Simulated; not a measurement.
# SnPb2: a trial structure relaxed

Where does SnPb2 go from the start given, CaC2 type (I4/mmm, No. 139)?

Method: DFT PBE, scalar-relativistic, plane waves, PAW.

### Step 1. The system as given

The structure is tetragonal, space group I4/mmm (No. 139). Conventional cell: a = 4.824 Å, b = 4.824 Å, c = 7.912 Å, α = 90.00°, β = 90.00°, γ = 90.00°. Around Sn (site symmetry 4/mmm) lie 10 Pb at 3.22 to 3.49 Å. Pb (site symmetry 4mm) is surrounded by 1 Pb at 1.47 Å.

Coordinates:

```
CELL_PARAMETERS angstrom
-2.41207 2.41207 3.95604
2.41207 -2.41207 3.95604
2.41207 2.41207 -3.95604
ATOMIC_POSITIONS crystal
Sn 0.00000 0.00000 0.00000
Pb 0.59300 0.59300 0.00000
Pb 0.40700 0.40700 0.00000
```

This is candidate A: CaC2 type (I4/mmm, No. 139).

### Step 2. Quick check of gap, pressure and forces (candidate A)

Input file input.yaml:

```yaml
crystal:
  lattice:
    - [-2.4120662522, 2.4120662522, 3.9560366809]
    - [2.4120662522, -2.4120662522, 3.9560366809]
    - [2.4120662522, 2.4120662522, -3.9560366809]
  atoms:
    - { symbol: Sn, position: [0.0, 0.0, 0.0] }
    - { symbol: Pb, position: [0.593, 0.593, 0.0] }
    - { symbol: Pb, position: [0.407, 0.407, 0.0] }
basis:
  ecutwfc: 420
kpoints:
  mp_grid: { grid: [6, 6, 6] }
hamiltonian:
  xc: pbe
scf:
  occupations: { method: gaussian, width: 0.1 }
  lower_state_search: "off"
output:
  forces: true
  stress: true
  eigenvalues: true
```

Started as:

```console
dft run input.yaml --threads 1 --pin off --max-ram 2560MiB --backend cpu --events-out ev --progress --plain --runs-dir out
```

The program printed, cut to the lines that bear on the results:

```text
Warning: RAYON_NUM_THREADS=1 ignored (pool sized by the plan → 1); use --threads N
[...]
Pseudopotentials: kind: paw
Pseudopotential: Sn, paw, valence charge 14, recommended cutoff 420 eV (normal), Sn.paw
Pseudopotential: Pb, paw, valence charge 14, recommended cutoff 420 eV (normal), Pb.paw
Functional definition: PBE
[...]
Crystal: 3 atoms, lattice volume = 92.066 Å³
Basis set: ecut = 420 eV, 1809 PW (Γ), exchange–correlation on 72×72×72 points (8 copies of the dense FFT grid, shifted against one another)
Bands: 26, of which v1, the nominal top of the filled ones, is band 21 counted from 1 (20 counted from 0)
Symmetry: 16 space group operations
Space group: I4/mmm (ITA 139), of the structure as read, at distance tolerance 4.5e-5 Å
k-points: 30 of 216
[...]
SCF iter   1: F=—  HF=-29784.980695 eV  |F-HF|=—  |Δ(HF+E_count)|=         —  Δρ=5.11e-2  dr2=1.98e0  ethr=1.77e-3  ⟨swp⟩=21.2  Hψ=9123  notcnv=0
[...]
SCF iter   8: F=-29784.474852 eV  HF=-29784.474852 eV  |F-HF|=9.33e-9  |Δ(HF+E_count)|=   1.07e-7  Δρ=3.73e-6  dr2=2.09e-8  ethr=2.38e-10  ⟨swp⟩=19.6  Hψ=6541  notcnv=0
[...]
SCF converged after 8 iterations
Free energy (F): -29784.474852 eV
[...]
E sigma→0 (E₀):  -29784.467687 eV
Entropy (-TS):   -0.014329 eV (-4.776 meV/atom)
Fermi energy:    10.745326 eV
[...]
--- Forces (eV/Å), atoms counted from 1 ---
  atom   1  Sn    -0.00000000     0.00000000     0.00000000
  atom   2  Pb    -0.00000000    -0.00000000   174.42849225
  atom   3  Pb     0.00000000     0.00000000  -174.42849225
[...]
--- Stress (GPa, compression-positive) ---
        2.998863       0.000000       0.000000
        0.000000       2.998863      -0.000000
        0.000000       0.000000     450.019716
  P = ⅓ Tr σ = 152.0058 GPa (1520.058 kbar)
--- Band table (eV; the first three rows and the last of 30) ---
  k-point 0: bands = ["-18.4771", "-18.2204", "-18.2204", "-11.4887", "-11.4268", "-11.1198", "-11.0859", "-11.0859", "-11.0762", "-11.0744", "-8.1191", "-8.1012", "-6.5824", "-5.7347", "-5.7347", "-2.8357", "4.3493", "5.9890", "7.8303", "7.8303", "10.5284", "11.3570", "12.5129", [...]
[...]
```

Wall time 7.4 s (1 thread of Arm Neoverse V1, shared host); peak memory 0.38 GiB.

From the probe: pressure 152.0 GPa, largest force 174.43 eV/Å, gap on this mesh none (metal). With stress or forces this large, a rough relaxation on a coarse mesh goes ahead of the careful one.

### Step 3. A loose first relaxation (candidate A)

input.yaml: that of step 2 with these lines changed.

```diff
@@ -22 +22,6 @@
   eigenvalues: true
+relax:
+  adjacent_minimum: "off"
+  f_tol: 0.04
+  max_steps: 70
+  cell: { stress_tol: 0.4 }
```

Started as:

```console
dft run input.yaml --threads 1 --pin off --max-ram 2560MiB --backend cpu --events-out ev --progress --plain --runs-dir out
```

The program printed:

```text
Warning: RAYON_NUM_THREADS=1 ignored (pool sized by the plan → 1); use --threads N
Engine: dft, aarch64-unknown-linux-gnu
[... 4 set-up lines as earlier in the session ...]
  parameter kappa = 0.804
  parameter beta = 0.06672455060314922
  exchange = pbe_x(kappa = kappa, mu = beta*pi^2/3)
  correlation = pbe_c(beta = beta)
Crystal: 3 atoms, lattice volume = 92.066 Å³
Basis set: ecut = 420 eV, 1809 PW (Γ), exchange–correlation on 72×72×72 points (8 copies of the dense FFT grid, shifted against one another)
Bands: 26, of which v1, the nominal top of the filled ones, is band 21 counted from 1 (20 counted from 0)
[... 2 set-up lines as earlier in the session ...]
k-points: 30 of 216
Non-local potential: Sn, projectors of the file, l = 0: 2, l = 1: 2, l = 2: 2, l = 3: 2
Non-local potential: Pb, projectors of the file, l = 0: 2, l = 1: 2, l = 2: 2, l = 3: 2
PAW form: soft (Blöchl's): semilocal exchange-correlation on the pseudo side does not see the compensation charge
PAW one-centre angular grid: Sn, 590 points (default); XC on 64 Gauss nodes
PAW one-centre angular grid: Pb, 590 points (default); XC on 64 Gauss nodes
Initial density: superposition of atomic densities (neutral atoms: chi_scale 0, normalization atom), corrected by the library's trained network
Initial wavefunctions: pseudopotential atomic-orbital guess
Functional: x = pbe(κ = 0.804, μ = 0.2195149727645171), c = pbe(β = 0.06672455060314922)
SCF iter   1: F=—  HF=-29784.980695 eV  |F-HF|=—  |Δ(HF+E_count)|=         —  Δρ=5.11e-2  dr2=1.98e0  ethr=1.77e-3  ⟨swp⟩=21.2  Hψ=9123  notcnv=0
preconditioner: auto → LDOS  [metal: Δε(μ)=0.042 eV  Ē_g=18.419 eV  σ=0.100 eV  W_gap=0.23  n_scr=14 (ndim 8)  ℏωp=23.2 eV  f_vac=0.020  D(μ)=2.51/eV (n_scr^D=14)  β→1.0]
SCF iter   2: F=—  HF=-29784.561495 eV  |F-HF|=—  |Δ(HF+E_count)|=   4.19e-1  Δρ=1.87e-2  dr2=2.38e-1  ethr=1.77e-3  ⟨swp⟩=5.1  Hψ=2423  notcnv=0  defer=21
SCF iter   3: F=—  HF=-29784.478683 eV  |F-HF|=—  |Δ(HF+E_count)|=   8.28e-2  Δρ=3.84e-3  dr2=1.57e-2  ethr=5.68e-4  ⟨swp⟩=4.3  Hψ=2396  notcnv=0  defer=24
SCF iter   4: F=—  HF=-29784.474958 eV  |F-HF|=—  |Δ(HF+E_count)|=   3.73e-3  Δρ=6.77e-4  dr2=7.73e-4  ethr=3.74e-5  ⟨swp⟩=3.0  Hψ=1643  notcnv=0  defer=23
SCF iter   5: F=—  HF=-29784.474886 eV  |F-HF|=—  |Δ(HF+E_count)|=   7.19e-5  Δρ=2.87e-4  dr2=4.99e-5  ethr=1.84e-6  ⟨swp⟩=3.5  Hψ=1857  notcnv=0  defer=23
SCF iter   6: F=—  HF=-29784.474851 eV  |F-HF|=—  |Δ(HF+E_count)|=   3.55e-5  Δρ=5.92e-5  dr2=3.99e-6  ethr=1.19e-7  ⟨swp⟩=3.1  Hψ=1709  notcnv=0  defer=23
SCF iter   7: F=—  HF=-29784.474851 eV  |F-HF|=—  |Δ(HF+E_count)|=   6.27e-7  Δρ=1.63e-5  dr2=3.23e-7  ethr=9.49e-9  ⟨swp⟩=3.2  Hψ=1733  notcnv=0  defer=23
SCF iter   8: F=-29784.474852 eV  HF=-29784.474852 eV  |F-HF|=9.33e-9  |Δ(HF+E_count)|=   1.07e-7  Δρ=3.73e-6  dr2=2.09e-8  ethr=2.38e-10  ⟨swp⟩=19.6  Hψ=6541  notcnv=0
SCF 1 converged in 8 iterations: F = -29784.474852 eV  dr2 = 2.09e-8
relax step   1: F+E_penalty+E_count = -29784.47485152 eV  Δ(F+E_penalty+E_count) = +0.000e0 eV  max|allowed force component| = 1.744e2 eV/Å  Δτ_max = 0.0000 Å  P = +152.006 GPa  Ω = 92.066 Å³  (8 SCF iters, dr2 threshold 1.00e-7 eV, accepted)
Crystal: 3 atoms, lattice volume = 93.402 Å³
Initial density: handed on by an earlier stage of this run
Initial wavefunctions: those handed on with the density
iter 1 solved again at ethr=1.52e-3 eV; its pass at ethr=3.10e-3 eV (dr2=6.38e-1 eV) is discarded
SCF iter   1: F=—  HF=-29824.066320 eV  |F-HF|=—  |Δ(HF+E_count)|=         —  Δρ=3.35e-2  dr2=6.37e-1  ethr=1.52e-3  ⟨swp⟩=1.7  Hψ=6973  notcnv=0
preconditioner: auto → none  [insulator: Δε(μ)=0.124 eV  Ē_g=18.315 eV  σ=0.100 eV  W_gap=0.56  n_scr=14 (ndim 8)  ℏωp=24.9 eV  f_vac=0.002  D(μ)=2.05/eV (n_scr^D=14)  ε∞_Penn≈2.8]
SCF iter   2: F=—  HF=-29823.824339 eV  |F-HF|=—  |Δ(HF+E_count)|=   2.42e-1  Δρ=1.20e-2  dr2=6.88e-2  ethr=1.52e-3  ⟨swp⟩=3.4  Hψ=1832  notcnv=0
SCF iter   3: F=—  HF=-29823.823061 eV  |F-HF|=—  |Δ(HF+E_count)|=   1.28e-3  Δρ=6.01e-3  dr2=1.44e-2  ethr=1.64e-4  ⟨swp⟩=3.1  Hψ=1967  notcnv=0  defer=2
SCF iter   4: F=—  HF=-29823.831046 eV  |F-HF|=—  |Δ(HF+E_count)|=   7.99e-3  Δρ=9.12e-4  dr2=3.80e-4  ethr=3.44e-5  ⟨swp⟩=3.0  Hψ=1727  notcnv=0  defer=6
SCF iter   5: F=—  HF=-29823.831313 eV  |F-HF|=—  |Δ(HF+E_count)|=   2.66e-4  Δρ=2.01e-4  dr2=2.88e-5  ethr=9.05e-7  ⟨swp⟩=3.0  Hψ=1835  notcnv=0  defer=6
SCF iter   6: F=—  HF=-29823.831302 eV  |F-HF|=—  |Δ(HF+E_count)|=   1.03e-5  Δρ=3.98e-5  dr2=1.18e-6  ethr=6.86e-8  ⟨swp⟩=2.7  Hψ=1514  notcnv=0  defer=6
SCF iter   7: F=-29823.831302 eV  HF=-29823.831302 eV  |F-HF|=1.61e-8  |Δ(HF+E_count)|=   7.58e-7  Δρ=8.58e-6  dr2=4.31e-8  ethr=7.14e-10  ⟨swp⟩=11.8  Hψ=5312  notcnv=0
SCF 2 converged in 7 iterations: F = -29823.831302 eV  dr2 = 4.31e-8
relax step   2: F+E_penalty+E_count = -29823.83130169 eV  Δ(F+E_penalty+E_count) = -3.936e1 eV  max|allowed force component| = 4.440e1 eV/Å  Δτ_max = 0.1950 Å  P = +51.821 GPa  Ω = 93.402 Å³  energy of the carried Pulay correction = -9.718e-3 eV  (7 SCF iters, dr2 threshold 3.00e-7 eV, accepted)
Crystal: 3 atoms, lattice volume = 98.194 Å³
Basis set: ecut = 420 eV, 1915 PW (Γ), exchange–correlation on 72×72×72 points (8 copies of the dense FFT grid, shifted against one another)
iter 1 solved again at ethr=1.23e-4 eV; its pass at ethr=3.10e-3 eV (dr2=5.15e-2 eV) is discarded
SCF iter   1: F=—  HF=-29829.825398 eV  |F-HF|=—  |Δ(HF+E_count)|=         —  Δρ=6.94e-3  dr2=5.22e-2  ethr=1.23e-4  ⟨swp⟩=2.1  Hψ=6196  notcnv=0
preconditioner: auto → Kerker (q_TF=auto, 2.368 Å⁻¹)  [metal: Δε(μ)=0.086 eV  Ē_g=17.771 eV  σ=0.100 eV  W_gap=0.45  n_scr=14 (ndim 8)  ℏωp=24.3 eV  f_vac=0.001  D(μ)=1.37/eV (n_scr^D=10)]
SCF iter   2: F=—  HF=-29829.811203 eV  |F-HF|=—  |Δ(HF+E_count)|=   1.42e-2  Δρ=3.24e-3  dr2=1.23e-2  ethr=1.23e-4  ⟨swp⟩=2.6  Hψ=1323  notcnv=0
SCF iter   3: F=—  HF=-29829.807801 eV  |F-HF|=—  |Δ(HF+E_count)|=   3.40e-3  Δρ=6.00e-4  dr2=3.21e-4  ethr=2.92e-5  ⟨swp⟩=2.1  Hψ=1329  notcnv=0
SCF iter   4: F=—  HF=-29829.807815 eV  |F-HF|=—  |Δ(HF+E_count)|=   1.48e-5  Δρ=1.17e-4  dr2=2.17e-5  ethr=7.65e-7  ⟨swp⟩=2.8  Hψ=1259  notcnv=0
SCF iter   5: F=—  HF=-29829.807813 eV  |F-HF|=—  |Δ(HF+E_count)|=   2.46e-6  Δρ=4.69e-5  dr2=4.12e-6  ethr=5.17e-8  ⟨swp⟩=2.5  Hψ=1430  notcnv=0
SCF iter   6: F=—  HF=-29829.807814 eV  |F-HF|=—  |Δ(HF+E_count)|=   8.88e-7  Δρ=1.60e-5  dr2=4.09e-7  ethr=9.80e-9  ⟨swp⟩=2.3  Hψ=1446  notcnv=0
SCF iter   7: F=-29829.807814 eV  HF=-29829.807814 eV  |F-HF|=1.16e-8  |Δ(HF+E_count)|=   1.35e-7  Δρ=6.98e-6  dr2=8.46e-8  ethr=7.14e-10  ⟨swp⟩=8.5  Hψ=4161  notcnv=0
SCF 3 converged in 7 iterations: F = -29829.807814 eV  dr2 = 8.46e-8
relax step   3: F+E_penalty+E_count = -29829.80781391 eV  Δ(F+E_penalty+E_count) = -5.977e0 eV  max|allowed force component| = 2.438e1 eV/Å  Δτ_max = 0.0387 Å  P = +28.775 GPa  Ω = 98.194 Å³  energy of the carried Pulay correction = -4.344e-2 eV  (7 SCF iters, dr2 threshold 3.00e-7 eV, accepted)
[... from here on, the SCF cycles and remarks between the steps are left out ...]
relax step   4: F+E_penalty+E_count = -29833.71724469 eV  Δ(F+E_penalty+E_count) = -3.909e0 eV  max|allowed force component| = 1.049e1 eV/Å  Δτ_max = 0.0622 Å  P = +12.362 GPa  Ω = 102.149 Å³  energy of the carried Pulay correction = -7.003e-2 eV  (7 SCF iters, dr2 threshold 3.00e-7 eV, accepted)
relax step   5: F+E_penalty+E_count = -29835.22746607 eV  Δ(F+E_penalty+E_count) = -1.510e0 eV  max|allowed force component| = 5.289e0 eV/Å  Δτ_max = 0.0521 Å  P = +5.007 GPa  Ω = 104.307 Å³  energy of the carried Pulay correction = -8.409e-2 eV  (7 SCF iters, dr2 threshold 3.00e-7 eV, accepted)
relax step   6: F+E_penalty+E_count = -29836.40843078 eV  Δ(F+E_penalty+E_count) = -1.181e0 eV  max|allowed force component| = 1.003e0 eV/Å  Δτ_max = 0.1355 Å  P = -0.809 GPa  Ω = 104.205 Å³  energy of the carried Pulay correction = -8.343e-2 eV  (6 SCF iters, dr2 threshold 3.00e-7 eV, accepted)
relax step   7: F+E_penalty+E_count = -29836.56589978 eV  Δ(F+E_penalty+E_count) = -1.575e-1 eV  max|allowed force component| = 4.902e-1 eV/Å  Δτ_max = 0.0404 Å  P = -1.230 GPa  Ω = 102.477 Å³  energy of the carried Pulay correction = -7.219e-2 eV  (5 SCF iters, dr2 threshold 3.00e-7 eV, accepted)
relax step   8: F+E_penalty+E_count = -29836.75353359 eV  Δ(F+E_penalty+E_count) = -1.876e-1 eV  max|allowed force component| = 2.957e-2 eV/Å  Δτ_max = 0.0625 Å  P = -1.185 GPa  Ω = 97.617 Å³  energy of the carried Pulay correction = -3.948e-2 eV  (6 SCF iters, dr2 threshold 3.00e-7 eV, accepted)
relax step   9: F+E_penalty+E_count = -29836.78213406 eV  Δ(F+E_penalty+E_count) = -2.860e-2 eV  max|allowed force component| = 1.716e-1 eV/Å  Δτ_max = 0.0192 Å  P = -0.608 GPa  Ω = 95.129 Å³  energy of the carried Pulay correction = -2.207e-2 eV  (5 SCF iters, dr2 threshold 3.00e-7 eV, accepted)
relax step  10: F+E_penalty+E_count = -29836.78623726 eV  Δ(F+E_penalty+E_count) = -4.103e-3 eV  max|allowed force component| = 1.173e-1 eV/Å  Δτ_max = 0.0089 Å  P = -0.525 GPa  Ω = 95.168 Å³  energy of the carried Pulay correction = -2.235e-2 eV  (4 SCF iters, dr2 threshold 3.00e-7 eV, accepted)
relax step  11: F+E_penalty+E_count = -29836.79828965 eV  Δ(F+E_penalty+E_count) = -1.205e-2 eV  max|allowed force component| = 6.730e-4 eV/Å  Δτ_max = 0.0201 Å  P = -0.094 GPa  Ω = 94.159 Å³  energy of the carried Pulay correction = -1.516e-2 eV  (5 SCF iters, dr2 threshold 3.00e-7 eV, accepted)
relax step  12: F+E_penalty+E_count = -29836.84651317 eV  Δ(F+E_penalty+E_count) = -4.822e-2 eV  max|allowed force component| = 2.523e-4 eV/Å  Δτ_max = 0.0000 Å  P = -0.400 GPa  Ω = 94.159 Å³  stress off target by 1.14e0 GPa  SCF on the basis re-selected at this cell (its energy is not comparable with the rows above)  (6 SCF iters)
relax step  13: F+E_penalty+E_count = -29836.86572125 eV  Δ(F+E_penalty+E_count) = -1.921e-2 eV  max|allowed force component| = 4.907e-2 eV/Å  Δτ_max = 0.0166 Å  P = -0.385 GPa  Ω = 93.588 Å³  energy of the carried Pulay correction = +7.508e-5 eV  (5 SCF iters, dr2 threshold 3.00e-7 eV, accepted)
relax step  14: F+E_penalty+E_count = -29836.86897632 eV  Δ(F+E_penalty+E_count) = -3.255e-3 eV  max|allowed force component| = 2.684e-2 eV/Å  Δτ_max = 0.0092 Å  P = +0.161 GPa  Ω = 92.203 Å³  energy of the carried Pulay correction = +2.729e-4 eV  (4 SCF iters, dr2 threshold 3.00e-7 eV, accepted)
relax step  15: F+E_penalty+E_count = -29836.86984744 eV  Δ(F+E_penalty+E_count) = -8.711e-4 eV  max|allowed force component| = 5.024e-3 eV/Å  Δτ_max = 0.0046 Å  P = +0.078 GPa  Ω = 92.305 Å³  energy of the carried Pulay correction = +2.571e-4 eV  (6 SCF iters, accepted)
iter 1 solved again at ethr=1.57e-7 eV; its pass at ethr=3.10e-3 eV (dr2=6.59e-5 eV) is discarded
SCF iter   1: F=—  HF=-29836.869630 eV  |F-HF|=—  |Δ(HF+E_count)|=         —  Δρ=5.47e-5  dr2=3.93e-7  ethr=1.57e-7  ⟨swp⟩=3.2  Hψ=5957  notcnv=0
preconditioner: auto → Kerker (q_TF=auto, 2.393 Å⁻¹)  [metal: Δε(μ)=0.095 eV  Ē_g=17.201 eV  σ=0.100 eV  W_gap=0.49  n_scr=22 (ndim 8)  ℏωp=25.0 eV  f_vac=0.000  D(μ)=1.75/eV (n_scr^D=10)]
SCF iter   2: F=—  HF=-29836.869631 eV  |F-HF|=—  |Δ(HF+E_count)|=   4.51e-7  Δρ=2.92e-5  dr2=1.10e-7  ethr=9.36e-10  ⟨swp⟩=2.3  Hψ=1393  notcnv=0
SCF iter   3: F=-29836.869631 eV  HF=-29836.869631 eV  |F-HF|=7.28e-12  |Δ(HF+E_count)|=   5.10e-7  Δρ=1.70e-6  dr2=1.06e-9  ethr=4.57e-12  ⟨swp⟩=6.2  Hψ=4540  notcnv=0
SCF 16 converged in 3 iterations: F = -29836.869631 eV  dr2 = 1.06e-9
relax step  16: F+E_penalty+E_count = -29836.86963103 eV  Δ(F+E_penalty+E_count) = +2.164e-4 eV  max|allowed force component| = 4.961e-3 eV/Å  Δτ_max = 0.0000 Å  P = +0.075 GPa  Ω = 92.305 Å³  stress off target by 1.58e-1 GPa  SCF on the basis re-selected at this cell (its energy is not comparable with the rows above)  (3 SCF iters)
basis re-selected at this cell: Δ(F+E_penalty+E_count) = +2.164e-4 eV, ΔP = -0.003 GPa vs the last step (what re-selecting the basis moved, of the pressure what is left beyond the Pulay correction that the steps carried, after the strain that the cell walked since its last selection, with what the two solves' SCF thresholds leave and, on support functions, any second-order correction that the steps lacked; it is no measure of the basis error at this ecutwfc). This SCF's stress stands 1.58e-1 GPa from its target on what of the cell is left free (relax.cell.stress_tol is 4.00e-1 GPa) and its largest allowed force component is 4.96e-3 eV/Å (relax.f_tol is 4.00e-2 eV/Å): within both
SCF converged after 3 iterations
Free energy (F): -29836.869631 eV
Harris-Foulkes:  -29836.869631 eV  (|F-HF|=7.28e-12)
Internal energy: -29836.860904 eV  (E = F + TS)
E sigma→0 (E₀):  -29836.865267 eV
Entropy (-TS):   -0.008727 eV (-2.909 meV/atom)
Fermi energy:    10.347411 eV
--- Per-component energies (eV) ---
  E_band       = -183.479665
  E_kinetic    = 762.563832
  E_local      = -2973.443794  (includes V_loc(G=0)·N_el)
  E_nonlocal   = 666.423538
  E_hartree    = 1371.811162
  E_xc         = -823.733981
  E_vxc        = -360.341866  (∫ρ·V_xc dr)
  E_paw        = -24945.910502  (= ΣΔE_a)
  E_vpaw       = -1022.305531  (= ΣTr[D̂ρ^β])
  E_aug_tail   = 0.000095  (compensation charges beyond the density's cutoff)
  E_ewald      = -3894.571255
  E_smearing   = -0.008727  (= −TS)
  E_closure    = -0.000000  (closes the sum)
  Σ components = -29836.869631   (vs F -29836.869631, Δ=0.00e0)
--- Forces (eV/Å), atoms counted from 1 ---
  atom   1  Sn     0.00000000     0.00000000    -0.00000000
  atom   2  Pb     0.00000000     0.00000000    -0.00496062
  atom   3  Pb     0.00000000     0.00000000     0.00496062
  max |Σ_I F_I| component: 8.67e-19 eV/Å
--- Stress (GPa, compression-positive) ---
        0.033371      -0.000000       0.000000
       -0.000000       0.033371      -0.000000
       -0.000000      -0.000000       0.158188
  P = ⅓ Tr σ = 0.0750 GPa (0.750 kbar)
--- Band table (eV; the first three rows and the last of 30) ---
  k-point 0: bands = ["-11.2740", "-11.2630", "-11.2630", "-11.2567", "-11.2530", "-6.8366", "-6.8306", "-6.8181", "-6.7800", "-6.7800", "-6.7503", "-6.7285", "-6.7285", "-6.7027", "-6.6370", "-1.0787", "3.7045", "4.8504", "8.9513", "8.9778", "10.3831", "10.3831", "10.5658", "10.5658", "14.5763", "15.1058"]
  k-point 1: bands = ["-11.2721", "-11.2648", "-11.2642", "-11.2553", "-11.2511", "-6.8746", "-6.8203", "-6.8151", "-6.7948", "-6.7699", "-6.7412", "-6.7257", "-6.7169", "-6.6907", "-6.6273", "-0.6173", "3.5548", "4.7574", "7.8333", "7.9702", "9.3362", "9.5056", "12.5403", "12.9615", "13.1024", "16.3967"]
  k-point 2: bands = ["-11.2682", "-11.2672", "-11.2664", "-11.2604", "-11.2398", "-6.9032", "-6.8209", "-6.8077", "-6.7828", "-6.7506", "-6.7423", "-6.7247", "-6.7052", "-6.6906", "-6.6252", "0.6769", "3.0454", "4.1641", "8.0990", "8.2064", "8.2887", "8.5129", "8.5340", "14.1859", "14.2195", "16.2984"]
  k-point 29: bands = ["-11.2754", "-11.2634", "-11.2634", "-11.2569", "-11.2528", "-6.9128", "-6.8415", "-6.8415", "-6.8381", "-6.8330", "-6.6951", "-6.6604", "-6.6604", "-6.6454", "-6.6411", "0.1639", "0.6921", "5.1135", "8.7751", "8.7751", "12.3969", "12.8446", "12.9692", "13.6690", "14.6568", "14.6568"]
--- Relaxed structure (14 steps of the walk, 14 accepted, 2 SCFs on fresh bases) ---
  F+E_penalty+E_count = -29836.86963103 eV   max|allowed force component| = 4.961e-3 eV/Å   (the final SCF, on the basis selected at the relaxed cell)
  cell:  # Å, volume = 92.3048 Å³
    - [-2.117857587105909, 2.1178575871059095, 5.144825705422156]
    - [2.117857587105909, -2.1178575871059095, 5.144825705422156]
    - [2.117857587105909, 2.1178575871059095, -5.144825705422156]
  atoms:
    - { symbol: Sn, position: [-6.212088315979385e-19, -6.212088315979414e-19, -2.7719965359907912e-33] }
    - { symbol: Pb, position: [0.664337967632184, 0.664337967632184, 1.0905511366411863e-33] }
    - { symbol: Pb, position: [0.33566203236781583, 0.33566203236781583, 1.5529124301948717e-33] }
```

It took 87 s on 1 thread of Arm Neoverse V1, shared host; peak memory 0.41 GiB.

Relaxation path:

| step | energy from step 1 (eV/cell) | largest force component (eV/Å) | pressure (GPa) | volume (Å³) |
| --- | --- | --- | --- | --- |
| 1 | 0.0000 | 174.4285 | 152.01 | 92.07 |
| 2 | -39.3564 | 44.4005 | 51.82 | 93.40 |
| 3 | -45.3330 | 24.3820 | 28.78 | 98.19 |
| 4 | -49.2424 | 10.4890 | 12.36 | 102.15 |
| 5 | -50.7526 | 5.2892 | 5.01 | 104.31 |
| 6 | -51.9336 | 1.0031 | -0.81 | 104.21 |
| 7 | -52.0910 | 0.4902 | -1.23 | 102.48 |
| 8 | -52.2787 | 0.0296 | -1.19 | 97.62 |
| 9 | -52.3073 | 0.1716 | -0.61 | 95.13 |
| 10 | -52.3114 | 0.1173 | -0.53 | 95.17 |
| 11 | -52.3234 | 0.0007 | -0.09 | 94.16 |
| 12 | -52.3717 | 0.0003 | -0.40 | 94.16 |
| 13 | -52.3909 | 0.0491 | -0.39 | 93.59 |
| 14 | -52.3941 | 0.0268 | 0.16 | 92.20 |
| 15 | -52.3950 | 0.0050 | 0.08 | 92.30 |
| 16 | -52.3948 | 0.0050 | 0.07 | 92.30 |

Step 1 is the start. Steps 12, 16 each repeat the geometry before them on a plane-wave basis chosen anew, so the energy can jump there without any move.

Lengths and angles in the start's conventional setting:

|  | before | after | change |
| --- | --- | --- | --- |
| a (Å) | 4.824 | 4.236 | -12.2 % |
| b (Å) | 4.824 | 4.236 | -12.2 % |
| c (Å) | 7.912 | 10.290 | +30.1 % |
| volume (Å³/atom) | 30.69 | 30.77 | +0.3 % |
| shortest distance (Å) | 1.472 | 3.382 | +129.8 % |
| space group (0.01 Å) | I4/mmm | I4/mmm | same |

The run keeps the 16 symmetry operations of the start, so it could not have lowered the symmetry.

(Part 1 of 2 ends here.)
